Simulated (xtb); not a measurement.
# Two attempts at InH3O2 (SMILES [OH][InH][OH])

Wanted: the energy of InH3O2, GFN2-xTB.

The results are computed with xtb 6.7.1.

4 further runs of the same task are left out: 2 that didn't finish, 2 set aside as unsound or not needed.

## 1. The system as given

InH3O2 has 6 atoms, charge 0, and is taken as a singlet. As SMILES, `[OH][InH][OH]`. The shape comes from GFN2-xTB, which is rough for such elements, and wasn't checked as a minimum. This is one conformer, not always the lowest.

Bond lengths: O1–In2 1.943 Å, In2–O3 1.930 Å, O1–H4 0.954 Å, In2–H5 1.676 Å, O3–H6 0.960 Å. Angles: O1–In2–O3 107.1°, O1–In2–H5 127.5°, O3–In2–H5 125.4°, In2–O1–H4 120.2°, In2–O3–H6 106.7°.

## 2. Try one

coord reads:

```
$coord
     -1.851194608945     -1.981906964985      0.704735563657  o
      0.023054658720      0.757704586930     -0.864870955457  in
      3.003814161399      1.318083971926      1.159932792557  o
     -3.320815718805     -2.652155026867     -0.095979189870  h
     -0.762693463899      2.391335027146     -3.461751493179  h
      2.907834971529      0.166938405849      2.557933282293  h
$end
```

On the command line:

```console
$ xtb coord --scc --iterations 3 --gfn 2 > run.log 2> xtb.err
```

The program printed:

```text
* xtb version 6.7.1
   ID    Z sym.   atoms
    1    8 o      1, 3
    2   49 in     2
    3    1 h      4-6

           -------------------------------------------------
          |                Calculation Setup                |
           -------------------------------------------------

          program call               : xtb coord --scc --iterations 3 --gfn 2
          coordinate file            : coord
          omp threads                :                     1

           -------------------------------------------------
          |                 G F N 2 - x T B                 |
           -------------------------------------------------

[... 2 lines left out ...]
        zeta-weighting                 0.500000
[... 34 lines left out ...]
          :  -> SCF convergence          0.1000000E-05 Eh   :
          :  -> wf. convergence          0.1000000E-03 e    :
[... 10 lines left out ...]
   *** convergence criteria cannot be satisfied within 3 iterations ***
[... 16 lines left out ...]
 SCC (total)                   0 d,  0 h,  0 min,  0.004 sec
 SCC setup                      ...        0 min,  0.000 sec (  2.985%)
 Dispersion                     ...        0 min,  0.000 sec (  1.036%)
 classical contributions        ...        0 min,  0.000 sec (  0.475%)
 integral evaluation            ...        0 min,  0.001 sec ( 23.530%)
 iterations                     ...        0 min,  0.001 sec ( 25.339%)
 molecular gradient             ...        0 min,  0.002 sec ( 41.798%)
 printout                       ...        0 min,  0.000 sec (  4.392%)

########################################################################
[ERROR] Program stopped due to fatal error
-3- Single point calculation terminated
-2- xtb_calculator_singlepoint: Electronic structure method terminated
-1- scf: Self consistent charge iterator did not converge
########################################################################
```

Standard error:

```text
ERROR STOP
Error termination. Backtrace:
abnormal termination of xtb
```

Wall time 0.15 s (1 thread of Intel Xeon at 2.50GHz (Skylake/Cascade Lake), shared host).

## 3. What went wrong

The run stopped without converging.

The log says `1- scf: Self consistent charge iterator did not converge`. In place of `xtb coord --scc --iterations 3 --gfn 2 > run.log 2> xtb.err` the sound input has `xtb coord --scc --iterations 12 --parallel 1 > coord.out 2> xtb.err`. 

## 4. Second attempt

coord is that of step 2.

On the command line:

```console
$ xtb coord --scc --iterations 12 --parallel 1 > coord.out 2> xtb.err
```

The program printed:

```text
* xtb version 6.7.1
[...]
          :  # basis functions                  21          :
[...]
          :  # electrons                        18          :
[...]
          :  Hamiltonian                  GFN2-xTB          :
[...]
          :  net charge                          0          :
          :  unpaired electrons                  0          :
[...]
   *** convergence criteria satisfied after 10 iterations ***
[...]
         ::                     SUMMARY                     ::
         :::::::::::::::::::::::::::::::::::::::::::::::::::::
         :: total energy             -10.881377268629 Eh    ::
         :: gradient norm              0.001002154025 Eh/a0 ::
         :: HOMO-LUMO gap              4.367484423562 eV    ::
         ::.................................................::
         :: SCC energy               -10.926480473251 Eh    ::
         :: -> isotropic ES            0.074181174385 Eh    ::
         :: -> anisotropic ES         -0.001221060447 Eh    ::
         :: -> anisotropic XC         -0.000867707750 Eh    ::
         :: -> dispersion             -0.001911254575 Eh    ::
         :: repulsion energy           0.045103204622 Eh    ::
         :: add. restraining           0.000000000000 Eh    ::
         :: total charge              -0.000000000000 e     ::
         :::::::::::::::::::::::::::::::::::::::::::::::::::::
[...]
         9        2.0000           -0.4471028             -12.1663 (HOMO)
        10                         -0.2866007              -7.7988 (LUMO)
[...]
     #   Z          covCN         q      C6AA      α(0)
     1   8 o        1.558    -0.505    23.061     6.479
     2  49 in       2.523     0.323   272.081    31.417
     3   8 o        1.558    -0.492    22.782     6.440
     4   1 h        0.822     0.306     0.701     1.314
     5   1 h        0.910     0.037     2.495     2.471
     6   1 h        0.899     0.331     0.626     1.238
[...]
     #   Z sym  total        # sym  WBO       # sym  WBO       # sym  WBO
 ---------------------------------------------------------------------------
     1   8 o    2.175 --     2 in   1.057     4 h    0.878     5 h    0.150
     2  49 in   2.877 --     3 o    1.074     1 o    1.057     5 h    0.689
     3   8 o    2.184 --     2 in   1.074     6 h    0.856     5 h    0.159
     4   1 h    0.906 --     1 o    0.878
     5   1 h    0.999 --     2 in   0.689     3 o    0.159     1 o    0.150
     6   1 h    0.891 --     3 o    0.856
 ---------------------------------------------------------------------------
[...]
molecular dipole:
                 x           y           z       tot (Debye)
 q only:       -0.618      -0.071      -0.516
   full:       -0.825      -0.122      -0.660       2.703
molecular quadrupole (traceless):
[...]
          | TOTAL ENERGY              -10.881377268629 Eh   |
          | GRADIENT NORM               0.001002154025 Eh/α |
          | HOMO-LUMO GAP               4.367484423562 eV   |
           -------------------------------------------------
[...]
```

Standard error:

```text
normal termination of xtb
```

Wall time 0.078 s (1 thread of Intel Xeon at 2.50GHz (Skylake/Cascade Lake), shared host).

## 5. Outcome

Level: GFN2-xTB.

| quantity | value |
| --- | --- |
| total energy | -10.88138 Eh |
| dipole moment | 2.70 D |
| HOMO energy | -12.17 eV |
| LUMO energy | -7.80 eV |
| HOMO–LUMO gap | 4.37 eV |
| dispersion energy | -5.02 kJ/mol |
| mean polarisability (D4 model) | 49.4 bohr³ |
